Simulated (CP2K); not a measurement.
Crystal: CuF.

```
CELL_PARAMETERS angstrom
2.47101 0.00000 0.00000
0.00000 2.47101 0.00000
0.00000 0.00000 3.41650
ATOMIC_POSITIONS crystal
Cu 0.00000 0.00000 0.00000
F 0.50000 0.50000 0.50000
```

The cell was built by a generator and needn't be a form met in nature.

```yaml
Program: CP2K 2026.2
Task: relaxation of cell and atoms
Functional: PBE
Dispersion: D2
Potentials_or_basis: POTENTIAL_UZH Cu GTH-PBE-q11, F GTH-PBE-q7; DZVP-MOLOPT-PBE-GTH basis
Density_cutoff: 10204 eV
k_mesh: 8 × 8 × 6
Occupations: fermi-dirac, width 0.05 eV
Spin: no spin polarisation
```

At the start: pressure 2.0 GPa; volume 10.43 Å³/atom.

How do energy, volume and symmetry change on relaxing?

Over 14 steps the energy falls by 83.7 meV/atom and the volume is 10.76 Å³/atom (+3.1 %); space group Pm-3m (No. 221, to 0.05 Å).

The path:
| step | energy change (eV) | largest force (eV/Å) | volume (Å³) |
| --- | --- | --- | --- |
| 1 | 0.0000 | 0.0000 | 20.86 |
| 2 | -0.0072 | 0.0000 | 20.92 |
| 3 | -0.1092 | 0.0000 | 22.16 |
| 4 | -0.1235 | 0.0000 | 22.55 |
| 5 | -0.1295 | 0.0000 | 22.79 |
| 6 | -0.1342 | 0.0000 | 22.88 |
| 7 | -0.1426 | 0.0000 | 22.85 |
| 8 | -0.1549 | 0.0000 | 22.54 |
| 9 | -0.1677 | 0.0000 | 21.90 |
| 10 | -0.1717 | 0.0000 | 21.48 |
| 11 | -0.1673 | 0.0000 | 21.56 |
| 12 | -0.1673 | 0.0000 | 21.54 |
| 13 | -0.1673 | 0.0000 | 21.52 |
| 14 | -0.1673 | 0.0000 | 21.52 |

Final structure:
```
CELL_PARAMETERS angstrom
2.78455 0.00000 0.00000
0.00000 2.78455 0.00000
0.00000 0.00000 2.77499
ATOMIC_POSITIONS crystal
Cu 0.00000 0.00000 0.00000
F 0.50000 0.50000 0.50000
```

Caveat: the basis of atomic orbitals isn't converged, which shifts pressures, moduli and gaps; the run has no spin polarisation; pairwise dispersion overbinds metals, which lowers pressure and volume.

Timing: the PBE+D2 cell relaxation behind this (2 atoms in its input) needed 10 min of wall time on one thread of Intel Xeon Platinum 8375C (Ice Lake). Command: `OMP_NUM_THREADS=1 cp2k.psmp -i cuf_vcrelax.inp -o cuf_vcrelax.out`. The host was shared with other jobs.
